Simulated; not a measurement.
# Te: which structure is lowest, part 2 of 4

Aim: relax 2 candidate structures of Te by the same steps and rank them by energy.

DFT PBE, scalar-relativistic, plane waves, PAW. The steps go on from the part before.

## 4. The relaxation (candidate A)

input.yaml reads:

```yaml
crystal:
  lattice:
    - [3.151329907, 0.0, 0.0]
    - [0.0, 3.151329907, 0.0]
    - [0.0, 0.0, 3.2922831181]
  atoms:
    - { symbol: Te, position: [0.0, 0.0, 0.0] }
basis:
  ecutwfc: 420
kpoints:
  mp_grid: { grid: [18, 18, 16] }
hamiltonian:
  xc: pbe
scf:
  occupations: { method: gaussian, width: 0.1 }
output:
  forces: true
  stress: true
  eigenvalues: true
relax:
  adjacent_minimum: "off"
  f_tol: 0.01
  max_steps: 80
  cell: { stress_tol: 0.05 }
```

Output:

```text
Warning: RAYON_NUM_THREADS=1 ignored (pool sized by the plan → 1); use --threads N
Engine: dft, x86_64-unknown-linux-gnu
Pseudopotentials: kind: paw
Pseudopotential: Te, paw, valence charge 16, recommended cutoff 420 eV (normal), Te.paw
Functional definition: PBE
  parameter kappa = 0.804
  parameter beta = 0.06672455060314922
  exchange = pbe_x(kappa = kappa, mu = beta*pi^2/3)
  correlation = pbe_c(beta = beta)
Crystal: 1 atoms, lattice volume = 32.695 Å³
Basis set: ecut = 420 eV, 643 PW (Γ), exchange–correlation on 48×48×48 points (8 copies of the dense FFT grid, shifted against one another)
Bands: 12, of which v1, the nominal top of the filled ones, is band 8 counted from 1 (7 counted from 0)
Symmetry: 16 space group operations
Space group: P4/mmm (ITA 123), of the structure as read, at distance tolerance 3.2e-5 Å
k-points: 495 of 5184
Non-local potential: Te, projectors of the file, l = 0: 2, l = 1: 2, l = 2: 2, l = 3: 2
PAW form: soft (Blöchl's): semilocal exchange-correlation on the pseudo side does not see the compensation charge
PAW one-centre angular grid: Te, 590 points (default); XC on 64 Gauss nodes
Initial density: superposition of atomic densities (neutral atoms: chi_scale 0, normalization atom), corrected by the library's trained network
Initial wavefunctions: pseudopotential atomic-orbital guess
Functional: x = pbe(κ = 0.804, μ = 0.2195149727645171), c = pbe(β = 0.06672455060314922)
SCF iter   1: F=—  HF=-6979.908292 eV  |F-HF|=—  |Δ(HF+E_count)|=         —  Δρ=7.64e-4  dr2=2.41e-4  ethr=1.77e-3  ⟨swp⟩=5.2  Hψ=36149  notcnv=0
preconditioner: auto → none  [metal: Δε(μ)=0.008 eV  Ē_g=12.069 eV  σ=0.100 eV  W_gap=0.05  n_scr=6 (ndim 8)  ℏωp=15.9 eV  f_vac=0.021  D(μ)=0.64/eV (n_scr^D=0)  sad-step TF]
SCF iter   2: F=—  HF=-6979.907796 eV  |F-HF|=—  |Δ(HF+E_count)|=   4.96e-4  Δρ=4.38e-4  dr2=6.46e-5  ethr=1.50e-6  ⟨swp⟩=2.1  Hψ=13879  notcnv=0
SCF iter   3: F=—  HF=-6979.907875 eV  |F-HF|=—  |Δ(HF+E_count)|=   7.88e-5  Δρ=1.66e-4  dr2=1.26e-5  ethr=4.04e-7  ⟨swp⟩=3.0  Hψ=9848  notcnv=0
SCF iter   4: F=—  HF=-6979.907883 eV  |F-HF|=—  |Δ(HF+E_count)|=   8.23e-6  Δρ=6.57e-5  dr2=1.88e-6  ethr=7.89e-8  ⟨swp⟩=2.0  Hψ=7215  notcnv=0
iter 5 did not close the SCF: its close was put off for the readings that it lacked (scf_convergence_deferred on its scf_iter line)
SCF iter   5: F=-6979.907882 eV  HF=-6979.907882 eV  |F-HF|=2.32e-8  |Δ(HF+E_count)|=   8.73e-7  Δρ=1.45e-5  dr2=8.81e-8  ethr=1.17e-8  ⟨swp⟩=2.1  Hψ=9563  notcnv=0
SCF iter   6: F=-6979.907882 eV  HF=-6979.907882 eV  |F-HF|=2.53e-9  |Δ(HF+E_count)|=   1.95e-8  Δρ=2.25e-6  dr2=2.55e-9  ethr=5.51e-10  ⟨swp⟩=3.9  Hψ=27409  notcnv=0
SCF 1 converged in 6 iterations: F = -6979.907882 eV  dr2 = 2.55e-9
relax step   1: F+E_penalty+E_count = -6979.90788244 eV  Δ(F+E_penalty+E_count) = +0.000e0 eV  max|allowed force component| = 0.000e0 eV/Å  Δτ_max = 0.0000 Å  P = +0.324 GPa  Ω = 32.695 Å³  (6 SCF iters, dr2 threshold 1.00e-7 eV, accepted)
Crystal: 1 atoms, lattice volume = 32.944 Å³
Basis set: ecut = 420 eV, 627 PW (Γ), exchange–correlation on 48×48×48 points (8 copies of the dense FFT grid, shifted against one another)
Initial density: handed on by an earlier stage of this run
Initial wavefunctions: those handed on with the density
iter 1 solved again at ethr=8.85e-7 eV; its pass at ethr=3.10e-3 eV (dr2=1.42e-4 eV) is discarded
SCF iter   1: F=—  HF=-6979.912021 eV  |F-HF|=—  |Δ(HF+E_count)|=         —  Δρ=5.16e-4  dr2=1.15e-4  ethr=8.85e-7  ⟨swp⟩=2.8  Hψ=51158  notcnv=0
preconditioner: auto → none  [metal: Δε(μ)=0.009 eV  Ē_g=12.026 eV  σ=0.100 eV  W_gap=0.05  n_scr=6 (ndim 8)  ℏωp=15.8 eV  f_vac=0.024  D(μ)=0.62/eV (n_scr^D=0)]
SCF iter   2: F=—  HF=-6979.911991 eV  |F-HF|=—  |Δ(HF+E_count)|=   2.98e-5  Δρ=1.92e-4  dr2=1.19e-5  ethr=7.17e-7  ⟨swp⟩=1.9  Hψ=6740  notcnv=0
SCF iter   3: F=—  HF=-6979.911998 eV  |F-HF|=—  |Δ(HF+E_count)|=   6.48e-6  Δρ=4.05e-5  dr2=3.82e-7  ethr=7.43e-8  ⟨swp⟩=2.0  Hψ=7323  notcnv=0
SCF iter   4: F=-6979.911998 eV  HF=-6979.911998 eV  |F-HF|=2.34e-9  |Δ(HF+E_count)|=   2.92e-7  Δρ=3.04e-6  dr2=4.70e-9  ethr=6.25e-10  ⟨swp⟩=6.4  Hψ=29358  notcnv=0
SCF 2 converged in 4 iterations: F = -6979.911998 eV  dr2 = 4.70e-9
relax step   2: F+E_penalty+E_count = -6979.91199822 eV  Δ(F+E_penalty+E_count) = -4.116e-3 eV  max|allowed force component| = 0.000e0 eV/Å  Δτ_max = 0.0000 Å  P = -0.199 GPa  Ω = 32.944 Å³  energy of the carried Pulay correction = -3.996e-5 eV  (4 SCF iters, dr2 threshold 1.00e-7 eV, accepted)
Crystal: 1 atoms, lattice volume = 32.598 Å³
Basis set: ecut = 420 eV, 619 PW (Γ), exchange–correlation on 48×48×48 points (8 copies of the dense FFT grid, shifted against one another)
iter 1 solved again at ethr=6.89e-7 eV; its pass at ethr=3.10e-3 eV (dr2=1.10e-4 eV) is discarded
SCF iter   1: F=—  HF=-6979.912636 eV  |F-HF|=—  |Δ(HF+E_count)|=         —  Δρ=4.13e-4  dr2=7.21e-5  ethr=6.89e-7  ⟨swp⟩=2.4  Hψ=50912  notcnv=0
preconditioner: auto → none  [metal: Δε(μ)=0.031 eV  Ē_g=12.071 eV  σ=0.100 eV  W_gap=0.17  n_scr=6 (ndim 8)  ℏωp=15.9 eV  f_vac=0.020  D(μ)=0.67/eV (n_scr^D=0)]
SCF iter   2: F=—  HF=-6979.912627 eV  |F-HF|=—  |Δ(HF+E_count)|=   8.93e-6  Δρ=1.57e-4  dr2=7.85e-6  ethr=4.50e-7  ⟨swp⟩=1.9  Hψ=6692  notcnv=0
SCF iter   3: F=—  HF=-6979.912628 eV  |F-HF|=—  |Δ(HF+E_count)|=   1.15e-6  Δρ=3.37e-5  dr2=2.81e-7  ethr=4.91e-8  ⟨swp⟩=2.0  Hψ=7150  notcnv=0
SCF iter   4: F=-6979.912629 eV  HF=-6979.912629 eV  |F-HF|=6.48e-10  |Δ(HF+E_count)|=   2.14e-7  Δρ=2.21e-6  dr2=1.92e-9  ethr=6.25e-10  ⟨swp⟩=6.2  Hψ=28895  notcnv=0
SCF 3 converged in 4 iterations: F = -6979.912629 eV  dr2 = 1.92e-9
relax step   3: F+E_penalty+E_count = -6979.91262859 eV  Δ(F+E_penalty+E_count) = -6.304e-4 eV  max|allowed force component| = 0.000e0 eV/Å  Δτ_max = 0.0000 Å  P = +0.282 GPa  Ω = 32.598 Å³  energy of the carried Pulay correction = +1.652e-5 eV  (4 SCF iters, dr2 threshold 1.00e-7 eV, accepted)
Crystal: 1 atoms, lattice volume = 32.804 Å³
iter 1 solved again at ethr=1.29e-7 eV; its pass at ethr=3.10e-3 eV (dr2=2.06e-5 eV) is discarded
SCF iter   1: F=—  HF=-6979.912803 eV  |F-HF|=—  |Δ(HF+E_count)|=         —  Δρ=1.28e-4  dr2=8.42e-6  ethr=1.29e-7  ⟨swp⟩=3.2  Hψ=48189  notcnv=0
preconditioner: auto → none  [metal: Δε(μ)=0.009 eV  Ē_g=12.042 eV  σ=0.100 eV  W_gap=0.05  n_scr=6 (ndim 8)  ℏωp=15.9 eV  f_vac=0.021  D(μ)=0.65/eV (n_scr^D=0)]
SCF iter   2: F=—  HF=-6979.912809 eV  |F-HF|=—  |Δ(HF+E_count)|=   5.28e-6  Δρ=5.38e-5  dr2=1.21e-6  ethr=5.27e-8  ⟨swp⟩=1.9  Hψ=7033  notcnv=0
SCF iter   3: F=-6979.912809 eV  HF=-6979.912809 eV  |F-HF|=1.33e-8  |Δ(HF+E_count)|=   8.04e-8  Δρ=9.00e-6  dr2=3.08e-8  ethr=6.25e-10  ⟨swp⟩=4.7  Hψ=30501  notcnv=0
SCF 4 converged in 3 iterations: F = -6979.912809 eV  dr2 = 3.08e-8
relax step   4: F+E_penalty+E_count = -6979.91280875 eV  Δ(F+E_penalty+E_count) = -1.802e-4 eV  max|allowed force component| = 0.000e0 eV/Å  Δτ_max = 0.0000 Å  P = -0.035 GPa  Ω = 32.804 Å³  energy of the carried Pulay correction = -1.720e-5 eV  (3 SCF iters, dr2 threshold 1.00e-7 eV, accepted)
Crystal: 1 atoms, lattice volume = 32.784 Å³
iter 1 solved again at ethr=4.08e-9 eV; its pass at ethr=3.10e-3 eV (dr2=6.53e-7 eV) is discarded
SCF iter   1: F=—  HF=-6979.912811 eV  |F-HF|=—  |Δ(HF+E_count)|=         —  Δρ=2.40e-5  dr2=2.09e-7  ethr=4.08e-9  ⟨swp⟩=3.0  Hψ=48520  notcnv=0
preconditioner: auto → none  [metal: Δε(μ)=0.016 eV  Ē_g=12.045 eV  σ=0.100 eV  W_gap=0.09  n_scr=6 (ndim 8)  ℏωp=15.9 eV  f_vac=0.021  D(μ)=0.64/eV (n_scr^D=0)]
SCF iter   2: F=—  HF=-6979.912818 eV  |F-HF|=—  |Δ(HF+E_count)|=   6.81e-6  Δρ=9.69e-6  dr2=2.40e-8  ethr=1.31e-9  ⟨swp⟩=1.9  Hψ=6643  notcnv=0
SCF iter   3: F=-6979.912818 eV  HF=-6979.912818 eV  |F-HF|=7.58e-10  |Δ(HF+E_count)|=   6.94e-9  Δρ=2.06e-6  dr2=8.42e-10  ethr=4.45e-11  ⟨swp⟩=5.7  Hψ=23740  notcnv=0
SCF 5 converged in 3 iterations: F = -6979.912818 eV  dr2 = 8.42e-10
relax step   5: F+E_penalty+E_count = -6979.91281776 eV  Δ(F+E_penalty+E_count) = -9.015e-6 eV  max|allowed force component| = 0.000e0 eV/Å  Δτ_max = 0.0000 Å  P = -0.003 GPa  Ω = 32.784 Å³  energy of the carried Pulay correction = -1.399e-5 eV  (3 SCF iters, dr2 threshold 7.13e-9 eV, accepted)
Initial wavefunctions: pseudopotential atomic-orbital guess (no wavefunctions were taken with the density)
iter 1 solved again at ethr=1.08e-7 eV; its pass at ethr=3.10e-3 eV (dr2=1.73e-5 eV) is discarded
SCF iter   1: F=—  HF=-6979.912603 eV  |F-HF|=—  |Δ(HF+E_count)|=         —  Δρ=1.78e-4  dr2=2.33e-7  ethr=1.08e-7  ⟨swp⟩=3.3  Hψ=51771  notcnv=0
SCF iter   2: F=—  HF=-6979.912779 eV  |F-HF|=—  |Δ(HF+E_count)|=   1.75e-4  Δρ=8.91e-5  dr2=5.71e-8  ethr=1.46e-9  ⟨swp⟩=2.0  Hψ=7276  notcnv=0
SCF iter   3: F=—  HF=-6979.912833 eV  |F-HF|=—  |Δ(HF+E_count)|=   5.39e-5  Δρ=3.96e-6  dr2=6.48e-10  ethr=3.57e-10  ⟨swp⟩=2.0  Hψ=6941  notcnv=0
SCF iter   4: F=-6979.912833 eV  HF=-6979.912833 eV  |F-HF|=3.49e-10  |Δ(HF+E_count)|=   9.85e-8  Δρ=3.19e-7  dr2=8.65e-12  ethr=1.00e-12  ⟨swp⟩=5.8  Hψ=35484  notcnv=0
SCF 6 converged in 4 iterations: F = -6979.912833 eV  dr2 = 8.65e-12
relax step   6: F+E_penalty+E_count = -6979.91283285 eV  Δ(F+E_penalty+E_count) = -1.509e-5 eV  max|allowed force component| = 0.000e0 eV/Å  Δτ_max = 0.0000 Å  P = -0.003 GPa  Ω = 32.784 Å³  stress off target by 5.25e-3 GPa  SCF on the basis re-selected at this cell (its energy is not comparable with the rows above)  (4 SCF iters)
basis re-selected at this cell: Δ(F+E_penalty+E_count) = -1.509e-5 eV, ΔP = -0.000 GPa vs the last step (what re-selecting the basis moved, of the pressure what is left beyond the Pulay correction that the steps carried, after the strain that the cell walked since its last selection, with what the two solves' SCF thresholds leave and, on support functions, any second-order correction that the steps lacked; it is no measure of the basis error at this ecutwfc). This SCF's stress stands 5.25e-3 GPa from its target on what of the cell is left free (relax.cell.stress_tol is 5.00e-2 GPa) and its largest allowed force component is 0.00e0 eV/Å (relax.f_tol is 1.00e-2 eV/Å): within both
SCF converged after 4 iterations
Free energy (F): -6979.912833 eV
Harris-Foulkes:  -6979.912833 eV  (|F-HF|=3.49e-10)
Internal energy: -6979.909622 eV  (E = F + TS)
E sigma→0 (E₀):  -6979.911228 eV
Entropy (-TS):   -0.003211 eV (-3.211 meV/atom)
Fermi energy:    9.330180 eV
--- Per-component energies (eV) ---
  E_band       = -258.202984
  E_kinetic    = 179.746911
  E_local      = -1214.206918  (includes V_loc(G=0)·N_el)
  E_nonlocal   = -310.563072
  E_hartree    = 784.843453
  E_xc         = -123.988804
  E_vxc        = -103.686787  (∫ρ·V_xc dr)
  E_paw        = -4661.838657  (= ΣΔE_a)
  E_vpaw       = -379.179821  (= ΣTr[D̂ρ^β])
  E_aug_tail   = -0.000181  (compensation charges beyond the density's cutoff)
  E_ewald      = -1633.902354
  E_smearing   = -0.003211  (= −TS)
  E_closure    = 0.000000  (closes the sum)
  Σ components = -6979.912833   (vs F -6979.912833, Δ=0.00e0)
--- Forces (eV/Å), atoms counted from 1 ---
  atom   1  Te     0.00000000     0.00000000     0.00000000
  max |Σ_I F_I| component: 0.00e0 eV/Å
--- Stress (GPa, compression-positive) ---
       -0.005245       0.000000       0.000000
        0.000000      -0.005245       0.000000
        0.000000       0.000000       0.000316
  P = ⅓ Tr σ = -0.0034 GPa (-0.034 kbar)
--- Band table (eV; the first three rows and the last of 495) ---
  k-point 0: bands = ["-28.0626", "-28.0435", "-28.0038", "-27.9934", "-27.9934", "-4.2640", "10.3398", "10.5870", "10.5870", "15.3750", "15.5199", "15.8525"]
  k-point 1: bands = ["-28.0626", "-28.0415", "-28.0037", "-27.9939", "-27.9939", "-4.2198", "9.8112", "10.6266", "10.6266", "15.5626", "15.7881", "16.1180"]
  k-point 2: bands = ["-28.0624", "-28.0357", "-28.0036", "-27.9954", "-27.9954", "-4.0892", "8.6732", "10.7423", "10.7423", "15.6899", "15.9917", "17.4974"]
  k-point 494: bands = ["-28.0353", "-28.0226", "-28.0226", "-27.9684", "-27.9565", "1.0214", "6.3060", "6.3060", "6.4895", "13.7562", "13.8672", "13.8672"]
--- Relaxed structure (5 steps of the walk, 5 accepted, 1 SCFs on fresh bases) ---
  F+E_penalty+E_count = -6979.91283285 eV   max|allowed force component| = 0.000e0 eV/Å   (the final SCF, on the basis selected at the relaxed cell)
  cell:  # Å, volume = 32.7844 Å³
    - [3.1886695378953576, 2.5504953039028737e-34, 0.0]
    - [2.5504953039028737e-34, 3.1886695378953576, 0.0]
    - [0.0, 0.0, 3.2243920021508874]
  atoms:
    - { symbol: Te, position: [0.0, 0.0, 0.0] }
```

Wall time 54 s (1 thread of an x86-64 CPU, shared host); peak memory 0.54 GiB.

Relaxation path:

| step | energy from step 1 (eV/cell) | largest force component (eV/Å) | pressure (GPa) | volume (Å³) |
| --- | --- | --- | --- | --- |
| 1 | 0.0000 | 0.0000 | 0.32 | 32.70 |
| 2 | -0.0041 | 0.0000 | -0.20 | 32.94 |
| 3 | -0.0047 | 0.0000 | 0.28 | 32.60 |
| 4 | -0.0049 | 0.0000 | -0.03 | 32.80 |
| 5 | -0.0049 | 0.0000 | 0.00 | 32.78 |
| 6 | -0.0050 | 0.0000 | 0.00 | 32.78 |

Step 1 is the start. Step 6 repeats the geometry before it on a plane-wave basis chosen anew for that cell, so its energy need not be comparable with the rows above.

|  | before | after | change |
| --- | --- | --- | --- |
| a (Å) | 3.151 | 3.189 | +1.2 % |
| b (Å) | 3.151 | 3.189 | +1.2 % |
| c (Å) | 3.292 | 3.224 | -2.1 % |
| volume (Å³/atom) | 32.70 | 32.78 | +0.3 % |
| shortest distance (Å) | 3.151 | 3.189 | +1.2 % |
| space group (0.01 Å) | P4/mmm | P4/mmm | same |

The run keeps the 16 symmetry operations of the start, so it could not have lowered the symmetry.

## 5. Candidate B: C type (Fmmm, No. 69)

The structure is orthorhombic, space group Fmmm (No. 69). Conventional cell: a = 3.932 Å, b = 6.811 Å, c = 10.721 Å, α = 90.00°, β = 90.00°, γ = 90.00°. Around Te (site symmetry m2m) lie 3 Te at 2.27 Å.

```
Te
1.0
     0.00000    3.40542    5.36029
     1.96608    0.00000    5.36029
     1.96608    3.40542    0.00000
Te
2
Direct
  0.16667 0.83333 0.16667
  0.83333 0.16667 0.83333
```

## 6. A first look at the start (candidate B)

input.yaml reads:

```yaml
crystal:
  lattice:
    - [0.0, 3.4054164733, 5.3602888353]
    - [1.9660796564, 0.0, 5.3602888353]
    - [1.9660796564, 3.4054164733, 0.0]
  atoms:
    - { symbol: Te, position: [0.16667, 0.83333, 0.16667] }
    - { symbol: Te, position: [0.83333, 0.16667, 0.83333] }
basis:
  ecutwfc: 420
kpoints:
  mp_grid: { grid: [6, 6, 6] }
hamiltonian:
  xc: pbe
scf:
  occupations: { method: gaussian, width: 0.1 }
  lower_state_search: "off"
output:
  forces: true
  stress: true
  eigenvalues: true
```

Output (excerpt; [...] marks lines left out):

```text
Warning: RAYON_NUM_THREADS=1 ignored (pool sized by the plan → 1); use --threads N
[...]
[... 3 set-up lines as earlier in the session ...]
[...]
Crystal: 2 atoms, lattice volume = 71.778 Å³
Basis set: ecut = 420 eV, 1433 PW (Γ), exchange–correlation on 90×80×54 points (8 copies of the dense FFT grid, shifted against one another)
[...]
--- Stress (GPa, compression-positive) ---
      101.702340       0.000000       0.000000
        0.000000     101.702426       0.000000
        0.000000       0.000000      -0.158712
  P = ⅓ Tr σ = 67.7487 GPa (677.487 kbar)
--- Band table (eV; the first three rows and the last of 46) ---
  k-point 0: bands = ["-30.2234", "-30.2232", "-29.8715", "-29.7310", "-29.7309", "-29.7305", "-29.7303", "-29.3403", "-29.3403", "-29.1433", "-9.4086", "2.0626", "2.4834", "2.4876", "4.3131", "8.5430", "8.5589", "9.6875", "11.6442", "13.2967"]
[...]
```

Wall time 3.5 s (1 thread of an x86-64 CPU, shared host); peak memory 0.42 GiB.

The probe gives pressure 67.7 GPa, largest force 0.01 eV/Å, gap on this mesh none (metal). With stress or forces this large, a rough relaxation on a coarse mesh goes ahead of the careful one.

(Part 2 of 4 ends here.)
